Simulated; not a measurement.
# Tl2Cl: one candidate structure, part 3 of 4

Aim: relax Tl2Cl from this start, anti-quartz type (P3_121, No. 152), and see where it ends.

DFT PBE, scalar-relativistic, plane waves, PAW. Earlier steps stand in the parts before.

### Step 4. Rough relaxation on the coarse mesh

input.yaml reads:

```yaml
crystal:
  lattice:
    - [7.9844479802, 0.0, 0.0]
    - [-3.9922239901, 6.9147347861, 0.0]
    - [0.0, 0.0, 6.5095425063]
  atoms:
    - { symbol: Tl, position: [0.2548688181, 0.2657593561, 0.2527983827] }
    - { symbol: Tl, position: [0.7342406439, 0.989109462, 0.586131716] }
    - { symbol: Tl, position: [0.010890538, 0.7451311819, 0.9194650493] }
    - { symbol: Tl, position: [0.2657593561, 0.2548688181, 0.7472016173] }
    - { symbol: Tl, position: [0.989109462, 0.7342406439, 0.413868284] }
    - { symbol: Tl, position: [0.7451311819, 0.010890538, 0.0805349507] }
    - { symbol: Cl, position: [0.4124813175, 0.0, 0.3333333333] }
    - { symbol: Cl, position: [0.0, 0.4124813175, 0.6666666667] }
    - { symbol: Cl, position: [0.5875186825, 0.5875186825, 0.0] }
basis:
  ecutwfc: 420
kpoints:
  mp_grid: { grid: [3, 3, 4] }
hamiltonian:
  xc: pbe
scf:
  occupations: { method: gaussian, width: 0.1 }
  lower_state_search: "off"
output:
  forces: true
  stress: true
  eigenvalues: true
relax:
  adjacent_minimum: "off"
  f_tol: 0.04
  max_steps: 70
  cell: { stress_tol: 0.4 }
```

The run is started by

```
> dft run input.yaml --threads 1 --pin off --max-ram 2560MiB --backend cpu --events-out ev --progress --plain --runs-dir out
```

What it wrote:

```text
Warning: RAYON_NUM_THREADS=1 ignored (pool sized by the plan → 1); use --threads N
Engine: dft, x86_64-unknown-linux-gnu
Pseudopotentials: kind: paw
Pseudopotential: Tl, paw, valence charge 13, recommended cutoff 420 eV (normal), Tl.paw
Pseudopotential: Cl, paw, valence charge 7, recommended cutoff 420 eV (normal), Cl.paw
Functional definition: PBE
  parameter kappa = 0.804
  parameter beta = 0.06672455060314922
  exchange = pbe_x(kappa = kappa, mu = beta*pi^2/3)
  correlation = pbe_c(beta = beta)
Crystal: 9 atoms, lattice volume = 359.394 Å³
Basis set: ecut = 420 eV, 6987 PW (Γ), exchange–correlation on 108×108×90 points (8 copies of the dense FFT grid, shifted against one another)
Bands: 60, of which v1, the nominal top of the filled ones, is band 50 counted from 1 (49 counted from 0)
Symmetry: 6 space group operations
Space group: P3121 (ITA 152), of the structure as read, at distance tolerance 7.1e-5 Å
k-points: 10 of 36 (time reversal used)
Non-local potential: Tl, projectors of the file, l = 0: 2, l = 1: 2, l = 2: 2, l = 3: 1
Non-local potential: Cl, projectors of the file, l = 0: 2, l = 1: 2, l = 2: 2
PAW form: soft (Blöchl's): semilocal exchange-correlation on the pseudo side does not see the compensation charge
PAW one-centre angular grid: Tl, 590 points (default); XC on 64 Gauss nodes
PAW one-centre angular grid: Cl, 110 points (default); XC on 64 Gauss nodes
Initial density: superposition of atomic densities (neutral atoms: chi_scale 0, normalization atom), corrected by the library's trained network
Initial wavefunctions: pseudopotential atomic-orbital guess
Functional: x = pbe(κ = 0.804, μ = 0.2195149727645171), c = pbe(β = 0.06672455060314922)
SCF iter   1: F=—  HF=-71907.519603 eV  |F-HF|=—  |Δ(HF+E_count)|=         —  Δρ=1.60e-3  dr2=3.35e-2  ethr=1.77e-3  ⟨swp⟩=6.0  Hψ=2244  notcnv=0  defer=1
preconditioner: auto → LDOS  [metal: Δε(μ)=0.046 eV  Ē_g=11.581 eV  σ=0.100 eV  W_gap=0.24  n_scr=70 (ndim 8)  ℏωp=19.5 eV  f_vac=0.188  D(μ)=4.58/eV (n_scr^D=20)  β→1.0]
SCF iter   2: F=—  HF=-71907.512233 eV  |F-HF|=—  |Δ(HF+E_count)|=   7.37e-3  Δρ=1.44e-3  dr2=1.23e-2  ethr=3.39e-5  ⟨swp⟩=2.0  Hψ=1202  notcnv=0  defer=9
SCF iter   3: F=—  HF=-71907.510567 eV  |F-HF|=—  |Δ(HF+E_count)|=   1.67e-3  Δρ=6.25e-4  dr2=3.98e-3  ethr=1.24e-5  ⟨swp⟩=2.0  Hψ=1065  notcnv=0  defer=9
SCF iter   4: F=—  HF=-71907.509996 eV  |F-HF|=—  |Δ(HF+E_count)|=   5.71e-4  Δρ=2.54e-4  dr2=7.13e-4  ethr=4.02e-6  ⟨swp⟩=2.4  Hψ=876  notcnv=0  defer=9
SCF iter   5: F=—  HF=-71907.509867 eV  |F-HF|=—  |Δ(HF+E_count)|=   1.28e-4  Δρ=6.58e-5  dr2=5.17e-5  ethr=7.20e-7  ⟨swp⟩=2.3  Hψ=843  notcnv=0  defer=9
SCF iter   6: F=—  HF=-71907.510015 eV  |F-HF|=—  |Δ(HF+E_count)|=   1.48e-4  Δρ=1.32e-5  dr2=1.21e-6  ethr=5.23e-8  ⟨swp⟩=2.4  Hψ=1087  notcnv=0  defer=9
SCF iter   7: F=-71907.510016 eV  HF=-71907.510016 eV  |F-HF|=1.87e-8  |Δ(HF+E_count)|=   9.07e-7  Δρ=3.31e-6  dr2=5.94e-8  ethr=1.01e-10  ⟨swp⟩=8.4  Hψ=2825  notcnv=0
SCF 1 converged in 7 iterations: F = -71907.510016 eV  dr2 = 5.94e-8
relax step   1: F+E_penalty+E_count = -71907.51001636 eV  Δ(F+E_penalty+E_count) = +0.000e0 eV  max|allowed force component| = 1.232e-1 eV/Å  Δτ_max = 0.0000 Å  P = +0.239 GPa  Ω = 359.394 Å³  (7 SCF iters, dr2 threshold 1.00e-7 eV, accepted)
Crystal: 9 atoms, lattice volume = 356.483 Å³
Initial density: handed on by an earlier stage of this run
Initial wavefunctions: those handed on with the density
iter 1 solved again at ethr=4.36e-5 eV; its pass at ethr=3.10e-3 eV (dr2=4.31e-2 eV) is discarded
SCF iter   1: F=—  HF=-71907.577061 eV  |F-HF|=—  |Δ(HF+E_count)|=         —  Δρ=2.62e-3  dr2=4.39e-2  ethr=4.36e-5  ⟨swp⟩=1.2  Hψ=2752  notcnv=0
preconditioner: auto → LDOS  [insulator: Δε(μ)=0.125 eV  Ē_g=11.560 eV  σ=0.100 eV  W_gap=0.54  n_scr=70 (ndim 8)  ℏωp=19.6 eV  f_vac=0.174  D(μ)=3.69/eV (n_scr^D=20)  ε∞_Penn≈3.9  β→1.0]
SCF iter   2: F=—  HF=-71907.581865 eV  |F-HF|=—  |Δ(HF+E_count)|=   4.80e-3  Δρ=2.89e-3  dr2=5.51e-2  ethr=4.36e-5  ⟨swp⟩=2.0  Hψ=1076  notcnv=0
SCF iter   3: F=—  HF=-71907.565508 eV  |F-HF|=—  |Δ(HF+E_count)|=   1.64e-2  Δρ=4.30e-4  dr2=9.40e-4  ethr=4.36e-5  ⟨swp⟩=2.0  Hψ=1066  notcnv=0
SCF iter   4: F=—  HF=-71907.565448 eV  |F-HF|=—  |Δ(HF+E_count)|=   5.93e-5  Δρ=1.48e-4  dr2=1.21e-4  ethr=9.49e-7  ⟨swp⟩=2.0  Hψ=1066  notcnv=0
SCF iter   5: F=—  HF=-71907.565592 eV  |F-HF|=—  |Δ(HF+E_count)|=   1.43e-4  Δρ=3.99e-5  dr2=9.37e-6  ethr=1.22e-7  ⟨swp⟩=2.0  Hψ=1066  notcnv=0
SCF iter   6: F=-71907.565595 eV  HF=-71907.565595 eV  |F-HF|=1.15e-7  |Δ(HF+E_count)|=   3.20e-6  Δρ=9.90e-6  dr2=4.37e-7  ethr=9.09e-10  ⟨swp⟩=4.2  Hψ=2560  notcnv=0
SCF 2 converged in 6 iterations: F = -71907.565595 eV  dr2 = 4.37e-7
relax step   2: F+E_penalty+E_count = -71907.56559487 eV  Δ(F+E_penalty+E_count) = -5.558e-2 eV  max|allowed force component| = 5.159e-2 eV/Å  Δτ_max = 0.0721 Å  P = +0.055 GPa  Ω = 356.483 Å³  energy of the carried Pulay correction = +3.847e-4 eV  (6 SCF iters, dr2 threshold 9.00e-7 eV, accepted)
Crystal: 9 atoms, lattice volume = 351.483 Å³
Basis set: ecut = 420 eV, 6857 PW (Γ), exchange–correlation on 108×108×90 points (8 copies of the dense FFT grid, shifted against one another)
iter 1 solved again at ethr=7.30e-5 eV; its pass at ethr=3.10e-3 eV (dr2=7.22e-2 eV) is discarded
SCF iter   1: F=—  HF=-71907.600179 eV  |F-HF|=—  |Δ(HF+E_count)|=         —  Δρ=3.16e-3  dr2=7.36e-2  ethr=7.30e-5  ⟨swp⟩=1.0  Hψ=2660  notcnv=0
preconditioner: auto → LDOS  [insulator: Δε(μ)=0.145 eV  Ē_g=11.546 eV  σ=0.100 eV  W_gap=0.55  n_scr=70 (ndim 8)  ℏωp=19.7 eV  f_vac=0.158  D(μ)=3.16/eV (n_scr^D=8)  ε∞_Penn≈3.9  β→1.0]
SCF iter   2: F=—  HF=-71907.610911 eV  |F-HF|=—  |Δ(HF+E_count)|=   1.07e-2  Δρ=3.81e-3  dr2=1.04e-1  ethr=7.30e-5  ⟨swp⟩=2.0  Hψ=1170  notcnv=0
SCF iter   3: F=—  HF=-71907.582015 eV  |F-HF|=—  |Δ(HF+E_count)|=   2.89e-2  Δρ=7.83e-4  dr2=3.59e-3  ethr=7.30e-5  ⟨swp⟩=2.0  Hψ=1054  notcnv=0
SCF iter   4: F=—  HF=-71907.581303 eV  |F-HF|=—  |Δ(HF+E_count)|=   7.12e-4  Δρ=1.73e-4  dr2=1.63e-4  ethr=3.63e-6  ⟨swp⟩=2.0  Hψ=1066  notcnv=0
SCF iter   5: F=—  HF=-71907.581417 eV  |F-HF|=—  |Δ(HF+E_count)|=   1.14e-4  Δρ=4.68e-5  dr2=1.41e-5  ethr=1.64e-7  ⟨swp⟩=2.0  Hψ=1066  notcnv=0
SCF iter   6: F=—  HF=-71907.581420 eV  |F-HF|=—  |Δ(HF+E_count)|=   3.43e-6  Δρ=1.24e-5  dr2=6.01e-7  ethr=1.43e-8  ⟨swp⟩=3.0  Hψ=1098  notcnv=0
SCF iter   7: F=-71907.581420 eV  HF=-71907.581420 eV  |F-HF|=3.78e-8  |Δ(HF+E_count)|=   2.66e-7  Δρ=4.41e-6  dr2=1.05e-7  ethr=1.68e-10  ⟨swp⟩=5.6  Hψ=2425  notcnv=0
SCF 3 converged in 7 iterations: F = -71907.581420 eV  dr2 = 1.05e-7
relax step   3: F+E_penalty+E_count = -71907.58142032 eV  Δ(F+E_penalty+E_count) = -1.583e-2 eV  max|allowed force component| = 3.280e-2 eV/Å  Δτ_max = 0.0786 Å  P = -0.020 GPa  Ω = 351.483 Å³  energy of the carried Pulay correction = +1.058e-3 eV  (7 SCF iters, dr2 threshold 1.66e-7 eV, accepted)
Initial wavefunctions: pseudopotential atomic-orbital guess (no wavefunctions were taken with the density)
iter 1 solved again at ethr=4.31e-8 eV; its pass at ethr=3.10e-3 eV (dr2=4.27e-5 eV) is discarded
SCF iter   1: F=—  HF=-71907.580264 eV  |F-HF|=—  |Δ(HF+E_count)|=         —  Δρ=3.93e-5  dr2=9.79e-7  ethr=4.31e-8  ⟨swp⟩=3.2  Hψ=4003  notcnv=0
preconditioner: auto → LDOS  [insulator: Δε(μ)=0.143 eV  Ē_g=11.551 eV  σ=0.100 eV  W_gap=0.56  n_scr=70 (ndim 8)  ℏωp=19.7 eV  f_vac=0.159  D(μ)=3.24/eV (n_scr^D=8)  ε∞_Penn≈3.9  β→1.0]
SCF iter   2: F=—  HF=-71907.580426 eV  |F-HF|=—  |Δ(HF+E_count)|=   1.63e-4  Δρ=1.02e-5  dr2=3.04e-7  ethr=9.89e-10  ⟨swp⟩=2.0  Hψ=1066  notcnv=0
SCF iter   3: F=—  HF=-71907.580426 eV  |F-HF|=—  |Δ(HF+E_count)|=   1.33e-7  Δρ=2.52e-6  dr2=2.12e-8  ethr=3.07e-10  ⟨swp⟩=2.0  Hψ=1066  notcnv=0
SCF iter   4: F=-71907.580426 eV  HF=-71907.580426 eV  |F-HF|=2.91e-10  |Δ(HF+E_count)|=   8.75e-9  Δρ=4.50e-7  dr2=1.02e-9  ethr=5.82e-12  ⟨swp⟩=5.3  Hψ=2293  notcnv=0
SCF 4 converged in 4 iterations: F = -71907.580426 eV  dr2 = 1.02e-9
relax step   4: F+E_penalty+E_count = -71907.58042626 eV  Δ(F+E_penalty+E_count) = +9.941e-4 eV  max|allowed force component| = 3.277e-2 eV/Å  Δτ_max = 0.0000 Å  P = -0.021 GPa  Ω = 351.483 Å³  stress off target by 2.37e-2 GPa  SCF on the basis re-selected at this cell (its energy is not comparable with the rows above)  (4 SCF iters)
basis re-selected at this cell: Δ(F+E_penalty+E_count) = +9.941e-4 eV, ΔP = -0.001 GPa vs the last step (what re-selecting the basis moved, of the pressure what is left beyond the Pulay correction that the steps carried, after the strain that the cell walked since its last selection, with what the two solves' SCF thresholds leave and, on support functions, any second-order correction that the steps lacked; it is no measure of the basis error at this ecutwfc). This SCF's stress stands 2.37e-2 GPa from its target on what of the cell is left free (relax.cell.stress_tol is 4.00e-1 GPa) and its largest allowed force component is 3.28e-2 eV/Å (relax.f_tol is 4.00e-2 eV/Å): within both
SCF converged after 4 iterations
Free energy (F): -71907.580426 eV
Harris-Foulkes:  -71907.580426 eV  (|F-HF|=2.91e-10)
Internal energy: -71907.564206 eV  (E = F + TS)
E sigma→0 (E₀):  -71907.572316 eV
Entropy (-TS):   -0.016221 eV (-1.802 meV/atom)
Fermi energy:    5.099629 eV
--- Per-component energies (eV) ---
  E_band       = -430.841380
  E_kinetic    = 2473.736683
  E_local      = -8338.404451  (includes V_loc(G=0)·N_el)
  E_nonlocal   = 1990.412190
  E_hartree    = 3136.659548
  E_xc         = -1703.545817
  E_vxc        = -1214.181317  (∫ρ·V_xc dr)
  E_paw        = -62955.565353  (= ΣΔE_a)
  E_vpaw       = -1615.722845  (= ΣTr[D̂ρ^β])
  E_aug_tail   = 0.000471  (compensation charges beyond the density's cutoff)
  E_ewald      = -6510.857476
  E_smearing   = -0.016221  (= −TS)
  E_closure    = 0.000000  (closes the sum)
  Σ components = -71907.580426   (vs F -71907.580426, Δ=0.00e0)
--- Forces (eV/Å), atoms counted from 1 ---
  atom   1  Tl     0.01467809     0.01278346     0.03277111
  atom   2  Tl    -0.01840985     0.00631987     0.03277111
  atom   3  Tl     0.00373176    -0.01910333     0.03277111
  atom   4  Tl     0.00373176     0.01910333    -0.03277111
  atom   5  Tl     0.01467809    -0.01278346    -0.03277111
  atom   6  Tl    -0.01840985    -0.00631987    -0.03277111
  atom   7  Cl     0.02371331     0.00000000    -0.00000000
  atom   8  Cl    -0.01185666     0.02053633     0.00000000
  atom   9  Cl    -0.01185666    -0.02053633    -0.00000000
  max |Σ_I F_I| component: 1.36e-17 eV/Å
--- Stress (GPa, compression-positive) ---
       -0.019525      -0.000000      -0.000000
        0.000000      -0.019525       0.000000
       -0.000000       0.000000      -0.023671
  P = ⅓ Tr σ = -0.0209 GPa (-0.209 kbar)
--- Band table (eV; the first three rows and the last of 10) ---
  k-point 0: bands = ["-10.4607", "-10.4089", "-10.4089", "-6.9423", "-6.9423", "-6.9308", "-6.7553", "-6.7553", "-6.7396", "-6.7223", "-6.7182", "-6.7182", "-6.7062", "-6.6958", "-6.6958", "-6.6318", "-6.6318", "-6.6125", "-6.5880", "-6.5683", "-6.5683", "-6.5545", "-6.5430", "-6.5430", "-6.5132", "-6.4996", "-6.4996", "-6.4642", "-6.4642", "-6.4388", "-6.3365", "-6.3365", "-6.3179", "-2.4889", "-1.9003", "-1.9003", "-0.2588", "-0.2588", "0.6186", "0.6786", "1.2077", "1.2077", "1.3405", "1.5567", "1.7806", "1.7806", "2.3875", "2.3875", "4.3250", "4.5120", "4.5120", "5.7507", "5.7507", "6.1551", "7.8643", "8.0119", "8.0119", "8.0332", "8.5941", "8.5941"]
  k-point 1: bands = ["-10.4535", "-10.4202", "-10.4035", "-6.8785", "-6.8771", "-6.8742", "-6.7375", "-6.7270", "-6.7246", "-6.7067", "-6.6962", "-6.6839", "-6.6830", "-6.6754", "-6.6603", "-6.6426", "-6.6273", "-6.6075", "-6.6040", "-6.5855", "-6.5745", "-6.5690", "-6.5535", "-6.5474", "-6.5374", "-6.5326", "-6.5272", "-6.4910", "-6.4857", "-6.4744", "-6.4005", "-6.3705", "-6.3692", "-2.3318", "-1.7429", "-1.7043", "-1.0111", "-0.4745", "-0.1848", "0.9753", "1.1863", "1.2549", "1.3326", "1.6416", "1.7345", "1.8946", "2.2564", "2.4462", "4.8471", "4.9271", "5.3917", "6.1216", "6.3676", "6.7052", "7.1405", "7.5211", "7.9142", "8.0829", "8.4746", "8.6797"]
  k-point 2: bands = ["-10.4369", "-10.4369", "-10.4020", "-6.7654", "-6.7553", "-6.7553", "-6.7281", "-6.7281", "-6.7107", "-6.7084", "-6.7084", "-6.7008", "-6.6836", "-6.6836", "-6.6366", "-6.6228", "-6.6139", "-6.6015", "-6.6015", "-6.5846", "-6.5846", "-6.5644", "-6.5644", "-6.5527", "-6.5457", "-6.5457", "-6.5267", "-6.5097", "-6.5004", "-6.4846", "-6.4846", "-6.4810", "-6.4810", "-1.8546", "-1.8546", "-1.2762", "-1.1713", "-1.0752", "-1.0752", "1.1368", "1.1368", "1.1763", "1.4360", "1.4360", "1.9901", "2.0292", "2.0292", "2.4750", "5.6485", "5.6955", "5.6955", "6.5576", "6.5576", "6.8138", "7.9539", "8.0093", "8.0093", "8.0811", "8.3795", "8.3795"]
  k-point 9: bands = ["-10.4309", "-10.4215", "-10.4215", "-6.7662", "-6.7547", "-6.7547", "-6.7265", "-6.7257", "-6.7257", "-6.7011", "-6.7011", "-6.6968", "-6.6814", "-6.6814", "-6.6519", "-6.6240", "-6.6149", "-6.6048", "-6.6048", "-6.5931", "-6.5790", "-6.5790", "-6.5657", "-6.5657", "-6.5257", "-6.5251", "-6.5251", "-6.5119", "-6.4912", "-6.4861", "-6.4861", "-6.4791", "-6.4791", "-2.1517", "-2.1517", "-1.3956", "-0.8555", "-0.8555", "-0.5819", "1.1727", "1.1727", "1.2363", "1.4795", "1.5660", "1.5660", "1.8901", "2.1690", "2.1690", "5.7181", "5.7181", "6.2924", "6.4286", "6.7144", "6.7144", "7.5181", "8.0479", "8.0611", "8.0611", "8.3287", "8.6266"]
--- Relaxed structure (3 steps of the walk, 3 accepted, 1 SCFs on fresh bases) ---
  F+E_penalty+E_count = -71907.58042626 eV   max|allowed force component| = 3.277e-2 eV/Å   (the final SCF, on the basis selected at the relaxed cell)
  cell:  # Å, volume = 351.4828 Å³
    - [7.835256861397563, -5.190864108260458e-33, -1.831856593832563e-18]
    - [-3.9176284306987816, 6.785531487146618, 9.159282969162814e-19]
    - [-1.493471858358326e-18, -3.761774071107155e-33, 6.610996702872332]
  atoms:
    - { symbol: Tl, position: [0.2467466905646054, 0.2787935246062512, 0.25649445751117544] }
    - { symbol: Tl, position: [0.7212064753937487, 0.9679531659583541, 0.5898277908445086] }
    - { symbol: Tl, position: [0.032046834041645655, 0.7532533094353945, 0.923161124177842] }
    - { symbol: Tl, position: [0.27879352460625123, 0.24674669056460544, 0.7435055424888244] }
    - { symbol: Tl, position: [0.9679531659583542, 0.7212064753937487, 0.4101722091554912] }
    - { symbol: Tl, position: [0.7532533094353946, 0.032046834041645725, 0.07683887582215788] }
    - { symbol: Cl, position: [0.40114021286410345, 2.2299863563761134e-19, 0.33333333333333326] }
    - { symbol: Cl, position: [-2.7628502831266536e-17, 0.4011402128641034, 0.6666666666666665] }
    - { symbol: Cl, position: [0.5988597871358965, 0.5988597871358964, 4.555804178927897e-19] }
```

Wall time 47 s (1 thread of Intel Xeon 6975P-C (Granite Rapids), shared host); peak memory 0.58 GiB.

The steps of the relaxation:

| step | energy from step 1 (eV/cell) | largest force component (eV/Å) | pressure (GPa) | volume (Å³) |
| --- | --- | --- | --- | --- |
| 1 | 0.0000 | 0.1232 | 0.24 | 359.39 |
| 2 | -0.0556 | 0.0516 | 0.06 | 356.48 |
| 3 | -0.0714 | 0.0328 | -0.02 | 351.48 |
| 4 | -0.0704 | 0.0328 | -0.02 | 351.48 |

Step 1 is the start. Step 4 repeats the geometry before it on a plane-wave basis chosen anew for that cell, so its energy need not be comparable with the rows above.

|  | before | after | change |
| --- | --- | --- | --- |
| a (Å) | 7.984 | 7.835 | -1.9 % |
| b (Å) | 7.984 | 7.835 | -1.9 % |
| c (Å) | 6.510 | 6.611 | +1.6 % |
| volume (Å³/atom) | 39.93 | 39.05 | -2.2 % |
| shortest distance (Å) | 3.005 | 3.023 | +0.6 % |
| space group (0.01 Å) | P3_121 | P3_121 | same |

Forces and stress were held to the start's 6 operations: a distortion of lower symmetry was not tested.

[end of part 3 of 4]
